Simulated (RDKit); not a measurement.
**C3H5ClSi (SMILES Cl[SiH2]C1=CC1) at 3 levels**

Aim: a comparison of 3 runs (MMFF94, UFF, extended Hückel) of C3H5ClSi. 

Program for the calculation: RDKit 2026.09.1.

### 1 The structure to begin with

C3H5ClSi has 10 atoms, charge 0, and is taken as a singlet. SMILES: `Cl[SiH2]C1=CC1`. The coordinates come from a GFN2-xTB relaxation. This is one conformer, not always the lowest.

Bond lengths: Cl1–Si2 2.021 Å, Si2–C3 1.856 Å, C3–C4 1.307 Å, C3–C5 1.519 Å, C4–C5 1.487 Å, Si2–H6 1.460 Å, Si2–H7 1.461 Å, C4–H8 1.062 Å, C5–H9 1.085 Å, C5–H10 1.084 Å. Some angles: Cl1–Si2–C3 108.7°, Si2–C3–C4 153.0°, Si2–C3–C5 144.0°, C4–C3–C5 63.0°, C3–C4–C5 65.5°, C3–C5–C4 51.5°, Cl1–Si2–H6 108.5°, Cl1–Si2–H7 108.2°, C3–Si2–H6 109.2°, C3–Si2–H7 109.8°.

### 2 The energy at MMFF94 (run 1)

mol.xyz reads:

```xyz
10

Cl    -2.508570    -0.293800     1.662590
Si    -0.861810     0.782570     1.200230
C      0.155700    -0.179070    -0.018020
C      0.851710    -1.221730    -0.387850
C      0.759540    -0.147100    -1.411460
H     -1.286460     2.037470     0.586750
H     -0.095810     0.995390     2.426040
H      1.253090    -2.183530    -0.181810
H      1.618040     0.487330    -1.603250
H      0.114580    -0.277530    -2.273210
```

ff.py reads:

```python
# MMFF94 energy with RDKit
import json
import numpy as np
from rdkit import Chem
from rdkit.Chem import AllChem
from rdkit.Chem import rdDetermineBonds

mol = Chem.MolFromXYZFile("mol.xyz")
rdDetermineBonds.DetermineBonds(mol, charge=0)
print("perceived SMILES:", Chem.MolToSmiles(Chem.RemoveHs(mol)))
symbols = [a.GetSymbol() for a in mol.GetAtoms()]
start = mol.GetConformer().GetPositions().copy()

props = AllChem.MMFFGetMoleculeProperties(mol, mmffVariant="MMFF94")
ff = AllChem.MMFFGetMoleculeForceField(mol, props)
e = ff.CalcEnergy()
g = np.array(ff.CalcGrad()).reshape(-1, 3)
print(f"MMFF94 energy {e:.5f} kcal/mol, gradient norm {np.linalg.norm(g):.4f} kcal/mol/angstrom")
print("atom  type  charge   gradient")
for i, a in enumerate(symbols):
    print(f"{a:<2}{i + 1:<3} {props.GetMMFFAtomType(i):4d} {props.GetMMFFPartialCharge(i):8.4f}  " + " ".join(f"{c:9.4f}" for c in g[i]))
names = ["Bond", "Angle", "StretchBend", "Oop", "Torsion", "VdW", "Ele"]
terms = []
for name in names:
    for other in names:
        getattr(props, f"SetMMFF{other}Term")(other == name)
    terms.append(AllChem.MMFFGetMoleculeForceField(mol, props).CalcEnergy())
    print(f"{name:<12} {terms[-1]:11.5f} kcal/mol")
json.dump(dict(symbols=symbols, start=start.tolist(), energy=e, gradient=g.tolist(), charges_other=[props.GetMMFFPartialCharge(i) for i in range(len(symbols))], atom_types=[str(props.GetMMFFAtomType(i)) for i in range(len(symbols))], energy_term_names=names, energy_terms=terms), open("results.json", "w"))
```

The run is started by

```
$ python ff.py
```

The log of the run:

```text
perceived SMILES: Cl[SiH2]C1=CC1
MMFF94 energy 60.27486 kcal/mol, gradient norm 119.4903 kcal/mol/angstrom
atom  type  charge   gradient
Cl1     12  -0.3701     4.9805    8.1509    1.6735
Si2     19   0.9991   -52.1314   38.3373   57.8812
C 3      2  -0.2690    15.7760  -22.6861    0.9610
C 4      2  -0.1900    11.2002  -37.0567   19.7415
C 5     22  -0.1200    16.6180   14.6411  -55.3033
H 6      5  -0.2000     2.7739   -8.1600    2.3248
H 7      5  -0.2000    -3.8127   -2.4034   -7.1259
H 8      5   0.1500    -0.0484    0.0695   -0.5093
H 9      5   0.1000    -1.7618    2.4706  -11.5762
H 10     5   0.1000     6.4058    6.6368   -8.0675
Bond             3.49957 kcal/mol
Angle           32.47793 kcal/mol
StretchBend      4.38674 kcal/mol
Oop              0.00050 kcal/mol
Torsion          0.00399 kcal/mol
VdW             -0.42981 kcal/mol
Ele             20.33595 kcal/mol
```

Run time: 0.16 s. Hardware: 1 thread of Intel Xeon Platinum 8488C (Sapphire Rapids), shared host.

### 3 The energy at UFF (run 2)

mol.xyz is that of step 2.

ff.py reads:

```python
# UFF energy with RDKit
import json
import numpy as np
from rdkit import Chem
from rdkit.Chem import AllChem
from rdkit.Chem import rdDetermineBonds

m = Chem.MolFromXYZFile("mol.xyz")
rdDetermineBonds.DetermineBonds(m, charge=0)
print("perceived SMILES:", Chem.MolToSmiles(Chem.RemoveHs(m)))
symbols = [a.GetSymbol() for a in m.GetAtoms()]
start = m.GetConformer().GetPositions().copy()

ff = AllChem.UFFGetMoleculeForceField(m)
e = ff.CalcEnergy()
g = np.array(ff.CalcGrad()).reshape(-1, 3)
print(f"UFF energy {e:.5f} kcal/mol, gradient norm {np.linalg.norm(g):.4f} kcal/mol/angstrom")
json.dump(dict(symbols=symbols, start=start.tolist(), energy=e, gradient=g.tolist()), open("results.json", "w"))
```

The run is started by

```
$ python ff.py
```

The log of the run:

```text
perceived SMILES: Cl[SiH2]C1=CC1
UFF energy 136.20988 kcal/mol, gradient norm 406.5026 kcal/mol/angstrom
```

Wall time 0.24 s (1 thread of Intel Xeon Platinum 8488C (Sapphire Rapids), shared host).

### 4 The charge distribution at extended Hückel (run 3)

mol.xyz is that of step 3.

run.py reads:

```python
import json
import numpy as np
from rdkit import Chem
from rdkit.Chem import AllChem
from rdkit.Chem import rdDetermineBonds
from rdkit.Chem import rdEHTTools

m = Chem.MolFromXYZFile("mol.xyz")
symbols = [a.GetSymbol() for a in m.GetAtoms()]
start = m.GetConformer().GetPositions().copy()

ok, res = rdEHTTools.RunMol(m, keepOverlapAndHamiltonianMatrices=True)
if not ok:
    raise RuntimeError("the extended Hueckel run failed")
eps = np.array(res.GetOrbitalEnergies())
nel = res.numElectrons
homo = (nel + 1) // 2 - 1
print(f"{res.numOrbitals} orbitals, {nel} valence electrons, sum of one-electron energies {res.totalEnergy:.4f} eV")
for i in range(max(0, homo - 5), min(len(eps), homo + 6)):
    print(f"{i + 1:4d} {eps[i]:10.4f} eV", "(HOMO)" if i == homo else "(LUMO)" if i == homo + 1 else "")
q = np.array(res.GetAtomicCharges())
print("Mulliken charges:", " ".join(f"{a}{i + 1}={c:+.3f}" for i, (a, c) in enumerate(zip(symbols, q))))
op = res.GetReducedOverlapPopulationMatrix()
pairs = [(k, i, op[i * (i + 1) // 2 + k]) for i in range(len(symbols)) for k in range(i) if abs(op[i * (i + 1) // 2 + k]) > 0.1]
print("reduced overlap populations above 0.1")
for k, i, p in pairs:
    print(f"  {symbols[k]}{k + 1}-{symbols[i]}{i + 1} {p:7.3f}")
json.dump(dict(symbols=symbols, start=start.tolist(), energy=res.totalEnergy * 23.060548, homo=eps[homo], lumo=eps[homo + 1] if homo + 1 < len(eps) else None, orbital_energies=eps.round(4).tolist(), charges_mulliken=q.tolist(), bond_orders=[[k + 1, i + 1, round(p, 4)] for k, i, p in pairs], nel=nel), open("results.json", "w"))
```

The run is started by

```
$ python run.py
```

The log of the run:

```text
25 orbitals, 28 valence electrons, sum of one-electron energies -488.4381 eV
   9   -14.5165 eV
  10   -14.0215 eV
  11   -13.6884 eV
  12   -13.4058 eV
  13   -12.6049 eV
  14   -12.3537 eV (HOMO)
  15    -7.9993 eV (LUMO)
  16    -2.9129 eV
  17     6.8669 eV
  18     7.2601 eV
  19     8.5607 eV
Mulliken charges: Cl1=-0.355 Si2=+1.191 C3=-0.261 C4=-0.067 C5=-0.086 H6=-0.259 H7=-0.252 H8=+0.076 H9=+0.007 H10=+0.007
reduced overlap populations above 0.1
  Cl1-Si2   0.732
  Si2-C3   0.733
  C3-C4   1.283
  C3-C5   0.580
  C4-C5   0.636
  Si2-H6   0.725
  Si2-H7   0.723
  C4-H8   0.791
  C5-H9   0.799
  C5-H10   0.799
```

Run time: 0.16 s. Hardware: 1 thread of Intel Xeon Platinum 8488C (Sapphire Rapids), shared host.

Atomic charges (e):

```
atom  Mulliken
 Cl1    -0.355
 Si2    +1.191
  C3    -0.261
  C4    -0.067
  C5    -0.086
  H6    -0.259
  H7    -0.252
  H8    +0.076
  H9    +0.007
 H10    +0.007
```

### 5 All runs side by side

```
run            level        task  energy (Eh)  largest force (eV/Å)  wall time
  1           MMFF94      energy     0.096054                 3.765     0.16 s
  2              UFF      energy     0.217064                11.246     0.24 s
  3  extended Hückel  properties   -17.949768                     –     0.16 s
```

### 6 Summary of results

| quantity | value |
| --- | --- |
| run 3: sum of orbital energies | -17.94977 Eh |
| run 3: HOMO energy | -12.35 eV |
| run 3: LUMO energy | -8.00 eV |
| run 3: HOMO–LUMO gap | 4.35 eV |

What this shows: Force-field and semi-empirical energies have zeros of their own, so their totals don't compare. All runs together took 0.56 s, the longest 0.24 s.
